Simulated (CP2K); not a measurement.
# PM3 run of CHFGaN (SMILES N#[C][GaH][F])

Aim: the vertical ionisation energy of CHFGaN at PM3, from 2 runs. 

The calculation is run with CP2K 2026.2.

3 further runs of the same task are left out: 3 that didn't finish.

### Step 1. The structure to begin with

CHFGaN has 5 atoms, charge 0, and is taken as a singlet. As SMILES, `N#[C][GaH][F]`. The coordinates come from a PBE0-D4/def2-TZVP relaxation.

Bond lengths: N1–C2 1.152 Å, C2–Ga3 1.931 Å, Ga3–F4 1.741 Å, Ga3–H5 1.539 Å. Angles: N1–C2–Ga3 177.5°, C2–Ga3–F4 112.3°, C2–Ga3–H5 127.5°, F4–Ga3–H5 120.2°.

### Step 2. The energy at PM3

Input file molecule.xyz:

```xyz
5

N      1.214000    -1.657200     1.266000
C      0.641000    -0.864700     0.656300
Ga    -0.259700     0.519000    -0.345500
F     -1.724700    -0.053500    -1.092600
H      0.179200     1.982700    -0.525600
```

Input file gas.inp:

```
&GLOBAL
 PROJECT_NAME gas
 RUN_TYPE ENERGY
 PRINT_LEVEL MEDIUM
&END GLOBAL
&FORCE_EVAL
 METHOD QS
 &DFT
  CHARGE 0
  MULTIPLICITY 1
  &QS
   METHOD PM3
   EPS_DEFAULT 1.0E-10
   &SE
    &COULOMB
     CUTOFF [angstrom] 50
     RC_RANGE [angstrom] 0
    &END COULOMB
    &EXCHANGE
     CUTOFF [angstrom] 50
     RC_RANGE [angstrom] 0
    &END EXCHANGE
   &END SE
  &END QS
  &POISSON
   PERIODIC NONE
   POISSON_SOLVER ANALYTIC
  &END POISSON
  # SCF settings
  &SCF
   SCF_GUESS ATOMIC
   EPS_SCF 1.0E-07
   MAX_SCF 80
   ADDED_MOS 8
   &DIAGONALIZATION
    ALGORITHM STANDARD
   &END DIAGONALIZATION
   &MIXING
    METHOD DIRECT_P_MIXING
    ALPHA 0.4
   &END MIXING
  &END SCF
  # extra output
  &PRINT
   &MOMENTS
    PERIODIC F
    REFERENCE COM
    MAX_MOMENT 1
   &END MOMENTS
   &MO ON
    ENERGIES T
    OCCUPATION_NUMBERS T
    NDIGITS 6
    &EACH
     QS_SCF 0
    &END EACH
    ADD_LAST NUMERIC
   &END MO
   &HIRSHFELD OFF
   &END HIRSHFELD
  &END PRINT
 &END DFT
 # atoms, cell and kinds
 &SUBSYS
  &CELL
   ABC [angstrom] 18.9 19.6 18.4
   PERIODIC NONE
  &END CELL
  &TOPOLOGY
   COORD_FILE_NAME molecule.xyz
   COORD_FILE_FORMAT XYZ
   &CENTER_COORDINATES
   &END CENTER_COORDINATES
  &END TOPOLOGY
 &END SUBSYS
&END FORCE_EVAL
```

Command:

```
OMP_NUM_THREADS=1 cp2k.psmp -i gas.inp -o gas.out
```

Standard output:

```text
CP2K| version string:                                       CP2K version 2026.2
[...]
 GLOBAL| Method name                                                        CP2K
[...]
 GLOBAL| Run type                                                         ENERGY
[...]
 *** WARNING in qs_environment.F:2210 :: More added MOs requested than     ***
 *** available. The full set of unoccupied MOs will be used. Use           ***
 *** 'ADDED_MOS -1' to always use all available MOs and to get rid of this ***
[...]
                             - Atoms:                                          5
[...]
                             - Spherical basis functions:                     17
[...]
 Number of electrons:                                                         20
[...]
     1 P_Mix/Diag. 0.40E+00    0.0     0.76108875       -25.7779104915 -2.58E+01
[...]
    22 DIIS/Diag.  0.60E-07    0.0     0.00000004       -29.2072728100 -4.62E-14
  *** SCF run converged in    22 steps ***
  Core-core repulsion energy [eV]:                            777.88341412351440
  Core Hamiltonian energy [eV]:                             -1329.62402304780085
  Two-electron integral energy [eV]:                         -486.05940582208791
  Electronic energy [eV]:                                   -1572.65372595884492
  Total energy [eV]:                                         -794.77031183533052
  Atomic reference energy [eV]:                               794.98735851396543
  Heat of formation [kcal/mol]:                                 5.00521571097678
[...]
 SE_DIPOLE| Moment [Debye]         -0.59580727      -3.53064498       0.72672473
 SE_DIPOLE| Derivative [a.u.]       0.00000000       0.00000000       0.00000000
 ENERGY| Total FORCE_EVAL ( QS ) energy [hartree]            -29.207272809972839
[...]
```

Wall time 1.2 s (1 thread of Intel Xeon at 2.70GHz, shared host); peak memory 0.19 GiB.

### Step 3. The doublet cation at the same level

molecule.xyz is that of step 2.

Input file qs.inp:

```
&GLOBAL
  PROJECT qs
  RUN_TYPE ENERGY
  PRINT_LEVEL MEDIUM
&END GLOBAL
&FORCE_EVAL
  METHOD QS
  &DFT
    CHARGE 1
    MULTIPLICITY 2
    SPIN_POLARIZED T
    # Quickstep
    &QS
      METHOD PM3
      EPS_DEFAULT 1.0E-10
      &SE
        &COULOMB
          CUTOFF [angstrom] 50
          RC_RANGE [angstrom] 0
        &END COULOMB
        &EXCHANGE
          CUTOFF [angstrom] 50
          RC_RANGE [angstrom] 0
        &END EXCHANGE
      &END SE
    &END QS
    &POISSON
      PERIODIC NONE
      POISSON_SOLVER ANALYTIC
    &END POISSON
    # self-consistent field
    &SCF
      SCF_GUESS ATOMIC
      EPS_SCF 1.0E-07
      MAX_SCF 80
      ADDED_MOS 8
      &DIAGONALIZATION
        ALGORITHM STANDARD
      &END DIAGONALIZATION
      &MIXING
        METHOD DIRECT_P_MIXING
        ALPHA 0.4
      &END MIXING
    &END SCF
    &PRINT
      &MOMENTS
        PERIODIC F
        REFERENCE COM
        MAX_MOMENT 1
      &END MOMENTS
      &MO ON
        ENERGIES T
        OCCUPATION_NUMBERS T
        NDIGITS 6
        &EACH
          QS_SCF 0
        &END EACH
        ADD_LAST NUMERIC
      &END MO
      &HIRSHFELD OFF
      &END HIRSHFELD
    &END PRINT
  &END DFT
  &SUBSYS
    # vacuum box
    &CELL
      ABC 18.9 19.6 18.4
      PERIODIC NONE
    &END CELL
    &TOPOLOGY
      COORD_FILE_NAME molecule.xyz
      COORD_FILE_FORMAT XYZ
      &CENTER_COORDINATES
      &END CENTER_COORDINATES
    &END TOPOLOGY
  &END SUBSYS
&END FORCE_EVAL
```

Command:

```
OMP_NUM_THREADS=1 cp2k.psmp -i qs.inp -o qs.out
```

Standard output:

```text
CP2K| version string:                                       CP2K version 2026.2
[...]
 GLOBAL| Method name                                                        CP2K
[...]
 GLOBAL| Run type                                                         ENERGY
[...]
 *** WARNING in qs_environment.F:2210 :: More added MOs requested than     ***
 *** available. The full set of unoccupied MOs will be used. Use           ***
 *** 'ADDED_MOS -1' to always use all available MOs and to get rid of this ***
[...]
                             - Atoms:                                          5
[...]
                             - Spherical basis functions:                     17
[...]
 Number of electrons:                                                         10
[...]
     1 P_Mix/Diag. 0.40E+00    0.0     0.41381273       -25.2856152220 -2.53E+01
[...]
    64 DIIS/Diag.  0.99E-07    0.0     0.00000007       -28.7573381472 -3.13E-13
  *** SCF run converged in    64 steps ***
  Core-core repulsion energy [eV]:                            777.88341412351440
  Core Hamiltonian energy [eV]:                             -1288.30476188614239
  Two-electron integral energy [eV]:                         -544.21123850759795
  Electronic energy [eV]:                                   -1560.41038113994136
  Total energy [eV]:                                         -782.52696701642708
  Atomic reference energy [eV]:                               794.98735851396543
  Heat of formation [kcal/mol]:                               287.34347689934151
[...]
 SE_DIPOLE| Moment [Debye]         -2.44687259      -4.10171271      -0.26466910
 SE_DIPOLE| Derivative [a.u.]       0.00000000       0.00000000       0.00000000
 ENERGY| Total FORCE_EVAL ( QS ) energy [hartree]            -28.757338147206557
[...]
```

Wall time 1.3 s (1 thread of Intel Xeon at 2.70GHz, shared host); peak memory 0.19 GiB.

### Step 4. Outcome

At PM3:

| quantity | value |
| --- | --- |
| singlet CHFGaN: total energy | -29.20727 Eh |
| singlet CHFGaN: dipole moment | 3.65 D |
| singlet CHFGaN: HOMO energy | -12.47 eV |
| singlet CHFGaN: LUMO energy | -3.21 eV |
| singlet CHFGaN: HOMO–LUMO gap | 9.26 eV |
| singlet CHFGaN: heat of formation | 5.0 kcal/mol |
| doublet cation: total energy | -28.75734 Eh |
| doublet cation: HOMO energy (highest over α and β) | -16.96 eV |
| doublet cation: LUMO energy (lowest over α and β) | -11.93 eV |
| doublet cation: heat of formation | 287.3 kcal/mol |
| vertical ionisation energy (to the doublet cation) | 12.243 eV |

**Reading.** The vertical ionisation energy comes to 12.24 eV (282 kcal/mol).
